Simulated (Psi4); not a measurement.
# CH2Br2 (dibromomethane): HF/STO-3G

Aim: the vertical electron affinity of CH2Br2 (dibromomethane) at HF/STO-3G, from 2 runs. 

The results are computed with Psi4 1.11.

## Step 1: The system as given

CH2Br2 has 5 atoms, charge 0, and is taken as a singlet. As SMILES, `BrCBr`. Geometry: relaxed at PBE0-D4/def2-TZVP.

Bond lengths: Br1–C2 1.922 Å, C2–Br3 1.922 Å, C2–H4 1.084 Å, C2–H5 1.084 Å. Angles: Br1–C2–Br3 113.8°, Br1–C2–H4 107.8°, Br1–C2–H5 107.8°, Br3–C2–H4 107.8°, Br3–C2–H5 107.8°, H4–C2–H5 112.1°.

## Step 2: Energy and forces at HF/STO-3G

ch2br2.inp

```
memory 2200 mb

molecule geom {
  0 1
  Br    -0.582370    -0.873340     1.500320
  C     -0.105050     0.124070    -0.071970
  Br     1.613500    -0.344140    -0.794330
  H     -0.075830     1.173320     0.198040
  H     -0.850250    -0.079900    -0.832070
  symmetry c1
  no_reorient
  no_com
}

set puream true
set e_convergence 1e-09
set d_convergence 1e-08
set scf_type pk

energy_value, wavefunction = gradient('hf/STO-3G', return_wfn=True)
```

Command:

```bash
$ psi4 -i ch2br2.inp -o ch2br2.out -n 1
```

ch2br2.out:

```text
[...]
  Running in c1 symmetry.
[...]
  Nuclear repulsion =  353.005280586444883
[...]
  Multiplicity = 1
[...]
  Nalpha       = 39
  Nbeta        = 39
[...]
    Number of basis functions: 43
[...]
   @RHF iter   1: -5127.70948566172956   -3.31441e+00   1.09398e-02 ADIIS/DIIS
[...]
   @RHF iter   9: -5127.89750191117582   -1.00044e-11   5.44504e-09 DIIS
[...]
    Orbital Energies [Eh]
    ---------------------
    Doubly Occupied:
       1A   -484.485681     2A   -484.485660     3A    -63.211910
       4A    -63.211842     5A    -57.762070     6A    -57.762049
       7A    -57.759658     8A    -57.759637     9A    -57.759617
      10A    -57.759596    11A    -11.128505    12A     -9.157797
      13A     -9.157716    14A     -6.909662    15A     -6.909534
      16A     -6.896622    17A     -6.896328    18A     -6.896279
      19A     -6.896259    20A     -2.266901    21A     -2.266499
      22A     -2.261920    23A     -2.261864    24A     -2.261822
      25A     -2.261603    26A     -2.248411    27A     -2.248410
      28A     -2.248392    29A     -2.248391    30A     -1.030491
      31A     -0.867319    32A     -0.769874    33A     -0.616762
      34A     -0.494685    35A     -0.448685    36A     -0.334451
[...]
  @RHF Final Energy: -5127.89750191117582
   => Energetics <=
    Nuclear Repulsion Energy =            353.0052805864448828
    One-Electron Energy =               -7879.9942694124765694
    Two-Electron Energy =                2399.0914869148559774
    Total Energy =                      -5127.8975019111749134
[...]
 Multipole Moments:
 ------------------------------------------------------------------------------------
     Multipole            Electronic (a.u.)      Nuclear  (a.u.)        Total (a.u.)
 ------------------------------------------------------------------------------------
 L = 1.  Multiply by 2.5417464519 to convert [e a0] to [Debye]
 Dipole X            :        -65.6221723           65.2582335           -0.3639388
 Dipole Y            :         77.4814145          -77.0516175            0.4297970
 Dipole Z            :        -44.9295916           44.6803066           -0.2492850
 Magnitude           :                                                    0.6158895
[...]
  -Total Gradient:
     Atom            X                  Y                   Z
    ------   -----------------  -----------------  -----------------
       1        0.000726277200    -0.002057583080     0.001957836225
       2       -0.013310457393     0.015749980075    -0.009159393113
       3        0.002384231555    -0.001644359503     0.000208191337
       4        0.005012429576    -0.006164526311     0.003380854376
       5        0.005187518696    -0.005883510793     0.003612511160
[...]
```

Run time: 2.1 s. Hardware: 1 thread of Intel Xeon 6975P-C (Granite Rapids), shared host; peak memory 0.19 GiB.

## Step 3: The doublet anion at the same level

run_ase.py

```python
import numpy as np
from ase.calculators.psi4 import Psi4
from ase import Atoms

a = Atoms(['Br', 'C', 'Br', 'H', 'H'], positions=[
    [-0.582370, -0.873340, 1.500320],
    [-0.105050, 0.124070, -0.071970],
    [1.613500, -0.344140, -0.794330],
    [-0.075830, 1.173320, 0.198040],
    [-0.850250, -0.079900, -0.832070],
])
calc = Psi4(atoms=a, method='hf', basis='STO-3G', memory='2200MB', num_threads=1, charge=-1, multiplicity=2, label='ch2br2', reference='uhf')
calc.psi4.set_options({'puream': True, 'e_convergence': 1e-09, 'd_convergence': 1e-08, 'scf_type': 'pk', 'maxiter': 100})
a.calc = calc

forces = a.get_forces()
print(f'energy: {a.get_potential_energy():.6f} eV')
print('forces / eV A^-1')
print(np.round(forces, 5))
```

Command:

```bash
$ python run_ase.py
```

ch2br2.dat (excerpt; [...] marks lines left out):

```text
[...]
  Running in c1 symmetry.
[...]
  Nuclear repulsion =  353.005280586444883
[...]
  Multiplicity = 2
[...]
  Nalpha       = 40
  Nbeta        = 39
[...]
    Number of basis functions: 43
[...]
   @UHF iter   1: -5127.59346932126391   -3.19839e+00   4.37123e-03 DIIS/ADIIS
[...]
   @UHF iter  11: -5127.62865765653623   -8.18545e-12   3.33020e-09 DIIS
[...]
   @S^2 Observed:                7.566739455E-01
[...]
  @UHF Final Energy: -5127.62865765653623
   => Energetics <=
    Nuclear Repulsion Energy =            353.0052805864448828
    One-Electron Energy =               -7907.1548586461885861
    Two-Electron Energy =                2426.5209204032066737
    Total Energy =                      -5127.6286576565362338
  UHF NO Occupations:
  HONO-2 :   38  A 1.9989102
  HONO-1 :   39  A 1.9981520
  HONO-0 :   40  A 1.0000000
  LUNO+0 :   41  A 0.0018480
  LUNO+1 :   42  A 0.0010898
[...]
 Multipole Moments:
 ------------------------------------------------------------------------------------
     Multipole            Electronic (a.u.)      Nuclear  (a.u.)        Total (a.u.)
 ------------------------------------------------------------------------------------
 L = 1.  Multiply by 2.5417464519 to convert [e a0] to [Debye]
 Dipole X            :          2.4433316           -2.6558432           -0.2125116
 Dipole Y            :         -2.8840620            3.1358289            0.2517670
 Dipole Z            :          1.6718680           -1.8184034           -0.1465354
 Magnitude           :                                                    0.3605834
[...]
  -Total Gradient:
     Atom            X                  Y                   Z
    ------   -----------------  -----------------  -----------------
       1        0.062625438839     0.060779101310    -0.121024379136
       2        0.048135718282    -0.056924601540     0.033062730630
       3       -0.126773274326     0.015068719301     0.076973776883
       4        0.007712723009    -0.009934950232     0.005104406815
       5        0.008299394223    -0.008988268861     0.005883464814
[...]
```

Standard output:

```text
energy: -139529.882793 eV
forces / eV A^-1
[[-3.22033 -3.12539  6.22332]
 [-2.47524  2.92718 -1.70015]
 [ 6.51894 -0.77486 -3.95815]
 [-0.3966   0.51088 -0.26248]
 [-0.42677  0.4622  -0.30254]]
```

Wall time 2.2 s (1 thread of Intel Xeon 6975P-C (Granite Rapids), shared host); peak memory 0.23 GiB.

## Step 4: What came out

At HF/STO-3G:

```
                                         quantity           value
                     singlet CH2Br2: total energy  -5127.89750 Eh
                    singlet CH2Br2: dipole moment          1.57 D
                      singlet CH2Br2: HOMO energy        -8.50 eV
                      singlet CH2Br2: LUMO energy         8.40 eV
                    singlet CH2Br2: HOMO–LUMO gap        16.90 eV
         singlet CH2Br2: largest force on an atom      1.160 eV/Å
                      doublet anion: total energy  -5127.62866 Eh
doublet anion: HOMO energy (highest over α and β)         6.42 eV
 doublet anion: LUMO energy (lowest over α and β)        17.90 eV
                              doublet anion: ⟨S²⟩           0.757
          doublet anion: largest force on an atom      7.673 eV/Å
vertical electron affinity (to the doublet anion)       -7.316 eV
```

In words: The anion lies 7.32 eV (169 kcal/mol) above the neutral: the electron isn't bound at this level, and such a value depends on the basis. Without diffuse functions anions come out too high. Hartree–Fock misses the correlation that binds many anions. The largest force (singlet CH2Br2) is 1.16 eV/Å: the shape isn't a stationary point for this species at this level. In a minimal basis such a difference can be off by several eV, whatever the method. With no_com the log's rotational constants are taken about the origin, not the centre of mass, so they aren't the molecule's. The HOMO (doublet anion) lies at positive energy, 6.42 eV: the electron is unbound at this level or held by a compact basis; values depend on the basis.
